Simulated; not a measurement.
# KCaF3: the cost of one run

Program: an electronic-structure code. Level of theory: DFT PBE, scalar-relativistic, plane waves, PAW. These are calculated values, not measurements.

3 further runs of the same task are left out: 2 that didn't finish, 1 set aside as unsound or not needed.

**1. The starting structure**

It takes space group Pm-3m (No. 221, cubic). The conventional cell has a = 4.478 Å, b = 4.478 Å, c = 4.478 Å, α = 90.00°, β = 90.00°, γ = 90.00°. K (site symmetry m-3m) has 12 F at 3.17 Å as nearest neighbours. Around Ca (site symmetry m-3m) lie 6 F at 2.24 Å. F (site symmetry 4/mmm) is surrounded by 2 Ca at 2.24 Å and 4 K at 3.17 Å.

As a file:

```cif
data_structure
_symmetry_space_group_name_H-M 'Pm-3m'
_symmetry_Int_Tables_number 221
_cell_length_a 4.4780
_cell_length_b 4.4780
_cell_length_c 4.4780
_cell_angle_alpha 90.000
_cell_angle_beta 90.000
_cell_angle_gamma 90.000
_cell_volume 89.80
loop_
_atom_site_label
_atom_site_type_symbol
_atom_site_symmetry_multiplicity
_atom_site_Wyckoff_symbol
_atom_site_fract_x
_atom_site_fract_y
_atom_site_fract_z
_atom_site_occupancy
K1 K 1 b 0.50000 0.50000 0.50000 1
Ca1 Ca 1 a 0.00000 0.00000 0.00000 1
F1 F 3 d 0.00000 0.50000 0.00000 1
```

It goes back to an entry of the Materials Project, which need not be the stable form.

It is built from the cell relaxed beforehand with the same method (17.96 Å³/atom).

**2. The reference cell**

The cell is repeated 2 times, 10 atoms in all. The reference gives a free energy of -11577.1672 eV, pressure -0.04 GPa, largest force 0.000 eV/Å and gap on the mesh 6.16 eV. It was computed beforehand with the settings of the runs below.

**3. Relaxing from the mode frozen in at +0.15 Å**

The input, input.yaml:

```yaml
crystal:
  lattice:
    - [4.4780305523, 0.0, 0.0]
    - [0.0, 4.4780305523, 0.0]
    - [0.0, 0.0, 8.9560611045]
  atoms:
    - { symbol: K, position: [0.5334968684, 0.5, 0.25] }
    - { symbol: K, position: [0.5334968684, 0.5, 0.75] }
    - { symbol: Ca, position: [-0.0053544864, 0.0, 0.0] }
    - { symbol: Ca, position: [-0.0053544864, 0.0, 0.5] }
    - { symbol: F, position: [-0.0247883276, 0.5, 0.5] }
    - { symbol: F, position: [-0.0247883276, 0.5, 0.0] }
    - { symbol: F, position: [-0.0247970313, 0.0, 0.25] }
    - { symbol: F, position: [-0.0247970313, 0.0, 0.75] }
    - { symbol: F, position: [0.491945067, 0.0, 0.5] }
    - { symbol: F, position: [0.491945067, 0.0, 0.0] }
basis:
  ecutwfc: 420
kpoints:
  mp_grid: { grid: [6, 6, 4] }
hamiltonian:
  xc: pbe
scf:
  occupations: { method: gaussian, width: 0.05 }
output:
  forces: true
  stress: true
  eigenvalues: true
relax:
  adjacent_minimum: "off"
  f_tol: 0.01
  max_steps: 60
```

Run with:

```bash
$ dft run input.yaml --threads 2 --pin off --max-ram 5120MiB --backend cpu --events-out ev --progress --plain --runs-dir out
```

What time and memory should one allow on 2 threads of Arm Neoverse V1, shared host?

About 40 s, with a peak of 0.59 GiB.
